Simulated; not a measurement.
**Ta2NbO3: one candidate of a structure search**

Where does this trial cell of Ta2NbO3 go when cell and atoms are let free?

Program: an electronic-structure code. Level of theory: DFT PBE, scalar-relativistic, plane waves, PAW. These are calculated values, not measurements.

1 further run of the same task is left out (it didn't finish).

### 1 The structure to begin with

Symmetry: R-3m, No. 166, trigonal system. Conventional cell: a = 4.802 Å, b = 4.802 Å, c = 11.941 Å, α = 90.00°, β = 90.00°, γ = 120.00°. Ta (site symmetry 3m) has 3 Nb at 2.82 Å and 9 O at 2.83 to 2.85 Å and 4 Ta at 2.94 to 2.99 Å as nearest neighbours. Around Nb (site symmetry -3m) lie 6 O at 2.43 Å. O (site symmetry 2/m) is surrounded by 4 O at 2.40 Å and 2 Nb at 2.43 Å and 6 Ta at 2.83 to 2.85 Å.

Structure file:

```xyz
6
Lattice="2.4012 1.3863 3.9803 -2.4012 1.3863 3.9803 0.0000 -2.7726 3.9803" Properties=species:S:1:pos:R:3 pbc="T T T"
Ta    0.0000    0.0000   10.4468
Ta    0.0000    0.0000    1.4942
Nb    0.0000    0.0000    5.9705
O    -1.2006   -0.6932    3.9803
O     1.2006   -0.6932    3.9803
O     0.0000    1.3863    3.9803
```

A structure generator made this guess: species swapped into a database cell of Eu2Al3Ga (R-3m, No. 166), with Ta on the Eu sites, O on the Al sites and Nb on the Ga sites. Lengths come from tabulated atomic sizes and are only a guess.

### 2 Probe: one point on a coarse mesh

Input file input.yaml:

```yaml
crystal:
  lattice:
    - [2.40116304, 1.38631213, 3.98032526]
    - [-2.40116304, 1.38631213, 3.98032526]
    - [0.0, -2.77262425, 3.98032526]
  atoms:
    - { symbol: Ta, position: [0.87487203, 0.87487203, 0.87487203] }
    - { symbol: Ta, position: [0.12512797, 0.12512797, 0.12512797] }
    - { symbol: Nb, position: [0.5, 0.5, 0.5] }
    - { symbol: O, position: [0.0, 0.5, 0.5] }
    - { symbol: O, position: [0.5, 0.0, 0.5] }
    - { symbol: O, position: [0.5, 0.5, 0.0] }
basis:
  ecutwfc: 420
kpoints:
  mp_grid: { grid: [6, 6, 6] }
hamiltonian:
  xc: pbe
scf:
  occupations: { method: gaussian, width: 0.1 }
  lower_state_search: "off"
output:
  forces: true
  stress: true
  eigenvalues: true
```

Launch:

```console
dft run input.yaml --threads 1 --pin off --max-ram 2560MiB --backend cpu --events-out ev --progress --plain --runs-dir out
```

Output, cut to the lines that bear on the results:

```text
[...]
SCF converged after 8 iterations
Free energy (F): -26111.492180 eV
[...]
E sigma→0 (E₀):  -26111.479264 eV
Entropy (-TS):   -0.025831 eV (-4.305 meV/atom)
Fermi energy:    14.751223 eV
[...]
--- Forces (eV/Å), atoms counted from 1 ---
  atom   1  Ta     0.00000000     0.00000000     0.70463946
  atom   2  Ta    -0.00000000    -0.00000000    -0.70463946
  atom   3  Nb     0.00000000     0.00000000    -0.00000000
  atom   4  O      0.00000000    -0.00000000     0.00000000
  atom   5  O      0.00000000     0.00000000     0.00000000
  atom   6  O     -0.00000000    -0.00000000     0.00000000
[...]
--- Stress (GPa, compression-positive) ---
        7.061606      -0.000000      -0.000000
       -0.000000       7.061606      -0.000000
       -0.000000      -0.000000     -55.561717
  P = ⅓ Tr σ = -13.8128 GPa (-138.128 kbar)
--- Band table (eV; the first three rows and the last of 32) ---
[...]
```

It took 2.5 s on 1 thread of Intel Xeon 6975P-C (Granite Rapids), shared host; peak memory 0.42 GiB.

The probe gives pressure -13.8 GPa, largest force 0.70 eV/Å, gap on this mesh none (metal). A guess like this is first relaxed loosely on the coarse mesh.

### 3 Spin check on a coarse mesh

Changes to input.yaml since step 2:

```diff
@@ -6,4 +6,4 @@
   atoms:
-    - { symbol: Ta, position: [0.87487203, 0.87487203, 0.87487203] }
-    - { symbol: Ta, position: [0.12512797, 0.12512797, 0.12512797] }
+    - { symbol: Ta, position: [0.87487203, 0.87487203, 0.87487203], spin: 1.0 }
+    - { symbol: Ta, position: [0.12512797, 0.12512797, 0.12512797], spin: 1.0 }
     - { symbol: Nb, position: [0.5, 0.5, 0.5] }
@@ -25 +25,4 @@
   eigenvalues: true
+  populations: true
+magnetization:
+  spin_polarized: true
```

Launch:

```console
dft run input.yaml --threads 1 --pin off --max-ram 2560MiB --backend cpu --events-out ev --progress --plain --runs-dir out
```

Output, cut to the lines that bear on the results:

```text
[...]
SCF converged after 18 iterations
Magnetization: -0.0000 μB (28.5000 up, 28.5000 down)
Absolute magnetization: 0.0000 μB (∫|ρ↑−ρ↓|, with the PAW one-centre terms)
Spin contamination: 0.0000 ħ² per cell (⟨S²⟩ above its minimum at these occupations)
[...]
       -0.000000      -0.000000     -55.561867
  P = ⅓ Tr σ = -13.8128 GPa (-138.128 kbar)
--- Band table (eV; the first three rows and the last of 64) ---
[...]
--- Löwdin populations: 6 sites ---
  site symbol       q [e]    m [muB]
     0     Ta     12.2496    -0.0000
     1     Ta     12.2496    -0.0000
     2     Nb     12.5418    -0.0000
     3      O      6.5559    -0.0000
     4      O      6.5559    -0.0000
     5      O      6.5559    -0.0000
  spilling = 0.005110 (of n_electrons = 57.000000)
```

It took 11 s on 1 thread of Intel Xeon 6975P-C (Granite Rapids), shared host; peak memory 0.47 GiB.

By site:

| atom | Löwdin electrons |
| --- | --- |
| Ta1 | 12.25 |
| Ta2 | 12.25 |
| Nb3 | 12.54 |
| O4 | 6.56 |
| O5 | 6.56 |
| O6 | 6.56 |

The Löwdin counts miss 0.29 of the 57 electrons, which the atomic orbitals do not span, so they are no charges.

The same cell is solved with trial moments on Ta. The largest site moment that stays is 0.00 μB and the cell's total 0.00 μB. The workflow keeps spin only above 0.25 μB on a site, so the next run goes without spin.

(Part 1 of 3 ends here.)
